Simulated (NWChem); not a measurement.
Molecule: C3H4F2; SMILES C/C(F)=C\F

Results from NWChem. Pople sets run with spherical d functions. Structure relaxed at the PBE0/def2-SVP level. LC-ωPBE (HJS hole) with 6-31G*; x = 1 − exp(−ω/0.25 bohr⁻¹) is a scale chosen for this fit.

```
row           x  −ε(HOMO) (eV)
--------  -----  -------------
ω = 0.15  0.451           7.38
ω = 0.20  0.551           7.93
ω = 0.30  0.699           8.79
ω = 0.35  0.753       withheld
ω = 0.60  0.909          10.14
```

**Question.** Fit a straight line of the last column on the one before it, predict the withheld value, and compare with the run.

**Answer.** 
1. Means of the 4 shown rows: x = 0.6525, y = 8.560. Slope Σ(x − x̄)(y − ȳ)/Σ(x − x̄)² = 0.7177/0.1189 = 6.038; intercept 4.620.
2. The shown rows scatter about the line by 0.036 (root mean square); the largest residual is -0.05, at ω = 0.30.
3. At x = 0.753 (ω = 0.35; inside the shown range) the line gives 9.17.
4. The run gives 9.13, -0.04 from the line, 1.1 times the scatter.
